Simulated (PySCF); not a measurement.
# C3H3BF2: NMR shifts at several levels of theory, part 2 of 2

PySCF 2.14.0. Atoms count from 0. Earlier steps stand in the parts before.

### 9 NMR shieldings: LC-wPBE/pcSseg-2

What the job is given:

```
{"job": {"kind": "nmr", "xc": "LC-wPBE", "basis": "pcSseg-2", "pop": false}, "charge": 0, "multiplicity": 1}
F      2.415055     0.807970    -0.240112
B      1.696791    -0.283619    -0.030626
C      0.174988    -0.181100     0.014618
C     -1.024921    -0.670248     0.141496
F     -1.761235    -1.722183     0.330357
C     -1.073416     0.763758    -0.078096
H      2.282908    -1.329830     0.119133
H     -1.286671     1.445722     0.759195
H     -1.367012     1.164114    -1.060602
```

Method: GIAO LC-wPBE/pcSseg-2 NMR shielding, non-relativistic, gas phase.

Log:

```text
coarse grid: 8376 points
cycle   1  E = -340.4419419358  dE =  1.185e+00  |g| = 7.005e-01  |ddm| = 2.185e+00
cycle   2  E = -340.4531483641  dE = -1.121e-02  |g| = 7.640e-01  |ddm| = 7.086e-01
cycle   3  E = -340.5365976519  dE = -8.345e-02  |g| = 5.633e-02  |ddm| = 3.574e-01
cycle   4  E = -340.5373965610  dE = -7.989e-04  |g| = 2.303e-02  |ddm| = 6.478e-02
cycle   5  E = -340.5375262064  dE = -1.296e-04  |g| = 1.160e-02  |ddm| = 2.856e-02
cycle   6  E = -340.5375578593  dE = -3.165e-05  |g| = 1.958e-03  |ddm| = 1.080e-02
cycle   7  E = -340.5375626103  dE = -4.751e-06  |g| = 1.284e-03  |ddm| = 5.956e-03
final grid: 84160 points
cycle   8  E = -340.5394239908  dE = -1.464e-04  |g| = 7.764e-03  |ddm| = 4.376e-02
cycle   9  E = -340.5394233273  dE =  6.635e-07  |g| = 8.840e-03  |ddm| = 6.772e-03
cycle  10  E = -340.5394337306  dE = -1.040e-05  |g| = 4.417e-04  |ddm| = 3.418e-03
cycle  11  E = -340.5394337848  dE = -5.418e-08  |g| = 2.641e-04  |ddm| = 6.403e-04
cycle  12  E = -340.5394338056  dE = -2.079e-08  |g| = 8.813e-05  |ddm| = 2.215e-04
cycle  13  E = -340.5394338094  dE = -3.754e-09  |g| = 3.434e-05  |ddm| = 1.231e-04
cycle  14  E = -340.5394338105  dE = -1.150e-09  |g| = 1.553e-05  |ddm| = 7.123e-05
cycle  15  E = -340.5394338107  dE = -1.553e-10  |g| = 4.582e-06  |ddm| = 2.989e-05
converged SCF energy = -340.5394338107

GIAO shielding tensors (ppm)
atom      isotropic    diamagn.    paramagn.     s11        s22        s33       span
  0 F      215.604     467.419    -251.815     24.082    119.061    503.669    479.587
  1 B       55.773     193.275    -137.502     21.002     55.252     91.065     70.062
  2 C      101.608     259.416    -157.808     -2.275    129.025    178.073    180.349
  3 C       -0.568     256.705    -257.273   -150.871     58.745     90.422    241.293
  4 F      281.480     465.357    -183.878    108.875    221.541    514.023    405.148
  5 C      167.955     245.397     -77.441    130.994    160.549    212.322     81.328
  6 H       25.827      28.150      -2.323     23.797     25.731     27.953      4.155
  7 H       29.260      29.886      -0.626     24.940     26.298     36.541     11.601
  8 H       29.272      29.870      -0.598     24.959     26.288     36.570     11.611
```

Wall time 31 s (1 thread of Intel Xeon 6975P-C, shared host); peak memory 0.94 GiB.

Key values: δ C3 188.9, C2 86.7, C5 20.3, F0 -12.0, H6 5.49, H7 2.05 ppm (means over like atoms).

### 10 Nuclear shieldings: PBE0/6-31G

Same as in step 9 but for these lines:

```diff
@@ -1,2 +1,2 @@
-{"job": {"kind": "nmr", "xc": "LC-wPBE", "basis": "pcSseg-2", "pop": false}, "charge": 0, "multiplicity": 1}
+{"job": {"kind": "nmr", "xc": "PBE0", "basis": "6-31G", "pop": true}, "charge": 0, "multiplicity": 1}
 F      2.415055     0.807970    -0.240112
```

With the program's defaults for keys left out, this is: GIAO PBE0/6-31G NMR shielding, non-relativistic, gas phase.

Log:

```text
coarse grid: 8376 points
cycle   1  E = -340.0918871654  dE =  1.044e+00  |g| = 6.273e-01  |ddm| = 3.092e+00
cycle   2  E = -339.9589725323  dE =  1.329e-01  |g| = 1.040e+00  |ddm| = 1.544e+00
cycle   3  E = -340.1718362145  dE = -2.129e-01  |g| = 1.002e-01  |ddm| = 9.842e-01
cycle   4  E = -340.1735550189  dE = -1.719e-03  |g| = 5.100e-02  |ddm| = 1.524e-01
cycle   5  E = -340.1740606794  dE = -5.057e-04  |g| = 1.651e-02  |ddm| = 5.855e-02
cycle   6  E = -340.1741234230  dE = -6.274e-05  |g| = 2.701e-03  |ddm| = 1.871e-02
cycle   7  E = -340.1741249709  dE = -1.548e-06  |g| = 1.072e-03  |ddm| = 3.865e-03
final grid: 84160 points
cycle   8  E = -340.1534846191  dE = -1.287e-05  |g| = 4.560e-03  |ddm| = 1.459e-02
cycle   9  E = -340.1534799442  dE =  4.675e-06  |g| = 6.826e-03  |ddm| = 1.179e-02
cycle  10  E = -340.1534897651  dE = -9.821e-06  |g| = 1.002e-03  |ddm| = 7.466e-03
cycle  11  E = -340.1534899832  dE = -2.181e-07  |g| = 2.696e-04  |ddm| = 1.216e-03
cycle  12  E = -340.1534900030  dE = -1.981e-08  |g| = 6.652e-05  |ddm| = 3.495e-04
cycle  13  E = -340.1534900040  dE = -1.004e-09  |g| = 1.708e-05  |ddm| = 7.498e-05
cycle  14  E = -340.1534900041  dE = -8.185e-11  |g| = 3.060e-06  |ddm| = 2.208e-05
converged SCF energy = -340.1534900041

GIAO shielding tensors (ppm)
atom      isotropic    diamagn.    paramagn.     s11        s22        s33       span
  0 F      203.455     467.430    -263.974    -13.503    103.893    519.976    533.479
  1 B       76.117     195.326    -119.209     47.248     74.533    106.570     59.322
  2 C      117.787     253.045    -135.258     22.515    139.690    191.157    168.643
  3 C       37.638     258.934    -221.296    -84.618     91.763    105.769    190.387
  4 F      265.944     472.801    -206.857     81.819    205.883    510.129    428.311
  5 C      180.913     253.956     -73.042    145.514    174.640    222.586     77.072
  6 H       26.297      28.410      -2.114     25.074     25.585     28.231      3.157
  7 H       30.223      29.655       0.567     26.038     27.152     37.478     11.440
  8 H       30.236      29.650       0.586     26.053     27.148     37.509     11.456
```

Wall time 3.2 s (1 thread of Intel Xeon 6975P-C, shared host); peak memory 0.45 GiB.

This run: δ C3 161.9, C2 81.7, C5 18.6, F0 -26.1, H6 6.32, H7 2.38 ppm (means over like atoms).

### 11 Shielding tensors: PBE0/STO-3G

Same as in step 10 but for these lines:

```diff
@@ -1,2 +1,2 @@
-{"job": {"kind": "nmr", "xc": "PBE0", "basis": "6-31G", "pop": true}, "charge": 0, "multiplicity": 1}
+{"job": {"kind": "nmr", "xc": "PBE0", "basis": "STO-3G", "pop": true}, "charge": 0, "multiplicity": 1}
 F      2.415055     0.807970    -0.240112
```

Level: GIAO PBE0/STO-3G NMR shielding, non-relativistic, gas phase.

Log:

```text
coarse grid: 8376 points
cycle   1  E = -335.6119854639  dE =  1.057e+00  |g| = 5.275e-01  |ddm| = 4.154e+00
cycle   2  E = -335.4865788083  dE =  1.254e-01  |g| = 8.638e-01  |ddm| = 1.712e+00
cycle   3  E = -335.7101311272  dE = -2.236e-01  |g| = 9.336e-02  |ddm| = 1.078e+00
cycle   4  E = -335.7129583251  dE = -2.827e-03  |g| = 3.582e-02  |ddm| = 1.861e-01
cycle   5  E = -335.7133172564  dE = -3.589e-04  |g| = 1.689e-02  |ddm| = 6.301e-02
cycle   6  E = -335.7134018696  dE = -8.461e-05  |g| = 3.340e-03  |ddm| = 2.334e-02
cycle   7  E = -335.7134055219  dE = -3.652e-06  |g| = 3.359e-04  |ddm| = 4.668e-03
final grid: 84160 points
cycle   8  E = -335.6807681476  dE = -4.998e-06  |g| = 2.151e-03  |ddm| = 1.028e-02
cycle   9  E = -335.6807677937  dE =  3.539e-07  |g| = 2.435e-03  |ddm| = 5.969e-03
cycle  10  E = -335.6807696858  dE = -1.892e-06  |g| = 3.672e-04  |ddm| = 3.376e-03
cycle  11  E = -335.6807697217  dE = -3.583e-08  |g| = 1.585e-04  |ddm| = 6.339e-04
cycle  12  E = -335.6807697295  dE = -7.808e-09  |g| = 1.834e-05  |ddm| = 2.157e-04
cycle  13  E = -335.6807697296  dE = -8.242e-11  |g| = 1.005e-05  |ddm| = 3.913e-05
converged SCF energy = -335.6807697296

GIAO shielding tensors (ppm)
atom      isotropic    diamagn.    paramagn.     s11        s22        s33       span
  0 F      222.689     451.683    -228.994    -19.892     47.269    640.691    660.583
  1 B       92.160     199.942    -107.782     63.911     84.106    128.462     64.551
  2 C      157.388     258.867    -101.479     68.620    162.284    241.261    172.640
  3 C      111.995     265.899    -153.905     25.822    154.161    156.000    130.178
  4 F      326.762     451.859    -125.097    188.813    212.076    579.398    390.585
  5 C      217.565     253.011     -35.445    182.358    204.197    266.141     83.783
  6 H       27.109      29.984      -2.875     26.027     26.588     28.712      2.686
  7 H       31.386      31.104       0.282     27.098     27.536     39.526     12.428
  8 H       31.392      31.089       0.303     27.109     27.523     39.545     12.436
```

Run time: 1.7 s. Hardware: 1 thread of Intel Xeon 6975P-C, shared host; peak memory 0.45 GiB.

This run: δ C3 122.7, C2 77.3, C5 17.1, F0 81.7, H6 5.50, H7 1.22 ppm (means over like atoms).

### 12 Run by run: NMR shifts

Shifts (ppm) of some atoms, chosen among heavy atoms and hydrogens apart, means over like atoms, with basis size and wall time:

```csv
run,C3,C2,H6,H7,F0,F4,B1,functions,time
PBE0/pcSseg-2,183.4,84.3,5.48,2.13,-36.8,-88.5,40.3,258,19 s
mPW1PW91/pcSseg-2,183.4,84.5,5.45,2.12,-37.5,-87.8,40.2,258,19 s
WP04/pcSseg-2,180.6,84.9,4.88,2.12,-59.7,-91.4,39.2,258,20 s
B97-2/pcSseg-2,179.7,81.8,5.37,2.13,-44.1,-88.9,38.5,258,19 s
BHandHLYP/pcSseg-2,184.4,84.7,5.24,2.15,-37.0,-82.3,40.7,258,18 s
CAM-B3LYP/pcSseg-2,187.6,86.7,5.44,2.15,-28.9,-87.1,42.0,258,25 s
wB97X-D/pcSseg-2,184.9,84.3,5.38,2.09,-36.4,-86.2,39.3,258,24 s
LC-wPBE/pcSseg-2,188.9,86.7,5.49,2.05,-12.0,-77.8,43.2,258,31 s
PBE0/6-31G,161.9,81.7,6.32,2.38,-26.1,-88.6,37.0,60,3.2 s
PBE0/STO-3G,122.7,77.3,5.50,1.22,81.7,-22.4,36.6,33,1.7 s
```

### 13 Outcome

The summary covers parts 1 to 2.

| quantity | value |
| --- | --- |
| ¹³C shifts against TMS (PBE0/pcSseg-2) | 183.4, 84.3, 22.1 ppm |
| ¹H shifts against TMS (PBE0/pcSseg-2, means over atoms taken as alike) | 5.48, 2.13 ppm |
| ¹⁹F shifts against CFCl3 (PBE0/pcSseg-2) | -36.8, -88.5 ppm |
| ¹¹B shifts against BF3·OEt2 (PBE0/pcSseg-2) | 40.3 ppm |
| range of the shift of F0 (minimal bases aside) | -59.7 to -12.0 ppm |
| property runs in this session | 10, of which 0 failed and 1 gave unsound results |

**Reading.** Single values in the summary come from the first sound run of each kind (PBE0/pcSseg-2), which need not be the best level. At PBE0/pcSseg-2: The widest tensor belongs to F0: span 478 ppm, with a paramagnetic part of -255 ppm. Leaving out the minimal-basis runs, which are unusable for shieldings: Across the 9 runs the shift of F0 moves most, between -59.7 (WP04/pcSseg-2) and -12.0 ppm (LC-wPBE/pcSseg-2). Part of that comes from the computed reference.
